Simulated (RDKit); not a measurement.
**One shape, several levels: CI2F2 (diiododifluoromethane)**

Wanted: a comparison of 3 runs (MMFF94, UFF, extended Hückel) of CI2F2 (diiododifluoromethane). Input form: a Python script.

The results are computed with RDKit 2026.09.1.

1 further run of the same task is left out (set aside as unsound or not needed).

## Step 1: The system as given

CI2F2: 5 atoms, total charge 0, spin state singlet. SMILES: `FC(F)(I)I`. Geometry: relaxed at GFN2-xTB.

Bond lengths: F1–C2 1.327 Å, C2–F3 1.327 Å, C2–I4 2.167 Å, C2–I5 2.166 Å. Angles: F1–C2–F3 107.2°, F1–C2–I4 109.1°, F1–C2–I5 109.2°, F3–C2–I4 109.2°, F3–C2–I5 109.2°, I4–C2–I5 112.8°.

## Step 2: A single-point energy at MMFF94 (run 1)

The input, mol.sdf:

```

     RDKit          3D

  5  4  0  0  0  0  0  0  0  0999 V2000
   -0.2792   -0.0565    1.4018 F   0  0  0  0  0  0  0  0  0  0  0  0
    0.0812   -0.0706    0.1250 C   0  0  0  0  0  0  0  0  0  0  0  0
    1.2116   -0.7606    0.0439 F   0  0  0  0  0  0  0  0  0  0  0  0
   -1.4496   -1.0740   -1.0346 I   0  0  0  0  0  0  0  0  0  0  0  0
    0.4360    1.9617   -0.5362 I   0  0  0  0  0  0  0  0  0  0  0  0
  2  1  1  0
  3  2  1  0
  4  2  1  0
  5  2  1  0
M  END
$$$$
```

The input, job.py:

```python
# MMFF94 energy with RDKit
import json
import numpy as np
from rdkit import Chem
from rdkit.Chem import AllChem

m = Chem.MolFromMolFile("mol.sdf", removeHs=False)
symbols = [a.GetSymbol() for a in m.GetAtoms()]
start = m.GetConformer().GetPositions().copy()

props = AllChem.MMFFGetMoleculeProperties(m, mmffVariant="MMFF94")
ff = AllChem.MMFFGetMoleculeForceField(m, props)
e = ff.CalcEnergy()
g = np.array(ff.CalcGrad()).reshape(-1, 3)
print(f"MMFF94 energy {e:.5f} kcal/mol, gradient norm {np.linalg.norm(g):.4f} kcal/mol/angstrom")
print("atom  type  charge   gradient")
for i, a in enumerate(symbols):
    print(f"{a:<2}{i + 1:<3} {props.GetMMFFAtomType(i):4d} {props.GetMMFFPartialCharge(i):8.4f}  " + " ".join(f"{c:9.4f}" for c in g[i]))
names = ["Bond", "Angle", "StretchBend", "Oop", "Torsion", "VdW", "Ele"]
terms = []
for name in names:
    for other in names:
        getattr(props, f"SetMMFF{other}Term")(other == name)
    terms.append(AllChem.MMFFGetMoleculeForceField(m, props).CalcEnergy())
    print(f"{name:<12} {terms[-1]:11.5f} kcal/mol")
json.dump(dict(symbols=symbols, start=start.tolist(), energy=e, gradient=g.tolist(), charges_other=[props.GetMMFFPartialCharge(i) for i in range(len(symbols))], atom_types=[str(props.GetMMFFAtomType(i)) for i in range(len(symbols))], energy_term_names=names, energy_terms=terms), open("results.json", "w"))
```

Run with:

```sh
$ python job.py
```

The program printed:

```text
MMFF94 energy 3.37936 kcal/mol, gradient norm 65.1112 kcal/mol/angstrom
atom  type  charge   gradient
F 1     11  -0.3400    11.4700   -2.5928  -27.6288
C 2      1   1.0600    18.9607  -16.4708   29.2444
F 3     11  -0.3400   -25.3590   14.6271    6.0506
I 4     14  -0.1900   -13.6141  -15.7177   -6.7688
I 5     14  -0.1900     8.5423   20.1542   -0.8974
Bond             2.25873 kcal/mol
Angle            0.40849 kcal/mol
StretchBend      0.71213 kcal/mol
Oop              0.00000 kcal/mol
Torsion          0.00000 kcal/mol
VdW              0.00000 kcal/mol
Ele              0.00000 kcal/mol
```

It took 0.16 s on 1 thread of AMD EPYC 9R45 (Zen 5), shared host.

## Step 3: A single-point energy at UFF (run 2)

mol.sdf is that of step 2.

The input, job.py:

```python
import json
import numpy as np
from rdkit import Chem
from rdkit.Chem import AllChem

molecule = Chem.MolFromMolFile("mol.sdf", removeHs=False)
symbols = [a.GetSymbol() for a in molecule.GetAtoms()]
start = molecule.GetConformer().GetPositions().copy()

ff = AllChem.UFFGetMoleculeForceField(molecule)
e = ff.CalcEnergy()
g = np.array(ff.CalcGrad()).reshape(-1, 3)
print(f"UFF energy {e:.5f} kcal/mol, gradient norm {np.linalg.norm(g):.4f} kcal/mol/angstrom")
json.dump(dict(symbols=symbols, start=start.tolist(), energy=e, gradient=g.tolist()), open("results.json", "w"))
```

Run with:

```sh
$ python job.py
```

The program printed:

```text
UFF energy 3.34659 kcal/mol, gradient norm 84.3033 kcal/mol/angstrom
```

Wall time 0.16 s (1 thread of AMD EPYC 9R45 (Zen 5), shared host).

## Step 4: The charge distribution at extended Hückel (run 3)

The input, mol.xyz:

```xyz
5

F     -0.279200    -0.056510     1.401840
C      0.081200    -0.070620     0.125020
F      1.211590    -0.760640     0.043890
I     -1.449620    -1.073970    -1.034590
I      0.436030     1.961740    -0.536150
```

The input, run.py:

```python
import json
import numpy as np
from rdkit import Chem
from rdkit.Chem import AllChem
from rdkit.Chem import rdDetermineBonds
from rdkit.Chem import rdEHTTools

m = Chem.MolFromXYZFile("mol.xyz")
symbols = [a.GetSymbol() for a in m.GetAtoms()]
start = m.GetConformer().GetPositions().copy()

ok, res = rdEHTTools.RunMol(m, keepOverlapAndHamiltonianMatrices=True)
if not ok:
    raise RuntimeError("the extended Hueckel run failed")
eps = np.array(res.GetOrbitalEnergies())
nel = res.numElectrons
homo = (nel + 1) // 2 - 1
print(f"{res.numOrbitals} orbitals, {nel} valence electrons, sum of one-electron energies {res.totalEnergy:.4f} eV")
for i in range(max(0, homo - 5), min(len(eps), homo + 6)):
    print(f"{i + 1:4d} {eps[i]:10.4f} eV", "(HOMO)" if i == homo else "(LUMO)" if i == homo + 1 else "")
q = np.array(res.GetAtomicCharges())
print("Mulliken charges:", " ".join(f"{a}{i + 1}={c:+.3f}" for i, (a, c) in enumerate(zip(symbols, q))))
op = res.GetReducedOverlapPopulationMatrix()
pairs = [(k, i, op[i * (i + 1) // 2 + k]) for i in range(len(symbols)) for k in range(i) if abs(op[i * (i + 1) // 2 + k]) > 0.1]
print("reduced overlap populations above 0.1")
for k, i, p in pairs:
    print(f"  {symbols[k]}{k + 1}-{symbols[i]}{i + 1} {p:7.3f}")
json.dump(dict(symbols=symbols, start=start.tolist(), energy=res.totalEnergy * 23.060548, homo=eps[homo], lumo=eps[homo + 1] if homo + 1 < len(eps) else None, orbital_energies=eps.round(4).tolist(), charges_mulliken=q.tolist(), bond_orders=[[k + 1, i + 1, round(p, 4)] for k, i, p in pairs], nel=nel), open("results.json", "w"))
```

Run with:

```sh
$ python run.py
```

The program printed:

```text
20 orbitals, 32 valence electrons, sum of one-electron energies -622.4306 eV
  11   -15.1240 eV
  12   -13.4105 eV
  13   -12.8433 eV
  14   -12.7068 eV
  15   -12.5733 eV
  16   -12.2320 eV (HOMO)
  17    -2.5226 eV (LUMO)
  18    -0.7896 eV
  19    11.2602 eV
  20    21.1762 eV
Mulliken charges: F1=-0.556 C2=+1.355 F3=-0.556 I4=-0.121 I5=-0.121
reduced overlap populations above 0.1
  F1-C2   0.530
  C2-F3   0.530
  C2-I4   0.612
  C2-I5   0.613
```

Wall time 0.16 s (1 thread of AMD EPYC 9R45 (Zen 5), shared host).

Atomic charges (e):

```csv
atom,Mulliken
F1,-0.556
C2,+1.355
F3,-0.556
I4,-0.121
I5,-0.121
```

## Step 5: All runs side by side

```csv
run,level,task,energy (Eh),largest force (eV/Å),wall time
1,MMFF94,energy,0.005385,1.672,0.16 s
2,UFF,energy,0.005333,2.176,0.16 s
3,extended Hückel,properties,-22.873901,–,0.16 s
```

## Step 6: Summary of results

| quantity | value |
| --- | --- |
| run 3: sum of orbital energies | -22.87390 Eh |
| run 3: HOMO energy | -12.23 eV |
| run 3: LUMO energy | -2.52 eV |
| run 3: HOMO–LUMO gap | 9.71 eV |

**Reading.** Force-field and semi-empirical energies have zeros of their own, so their totals don't compare. All runs together took 0.48 s, the longest 0.16 s.
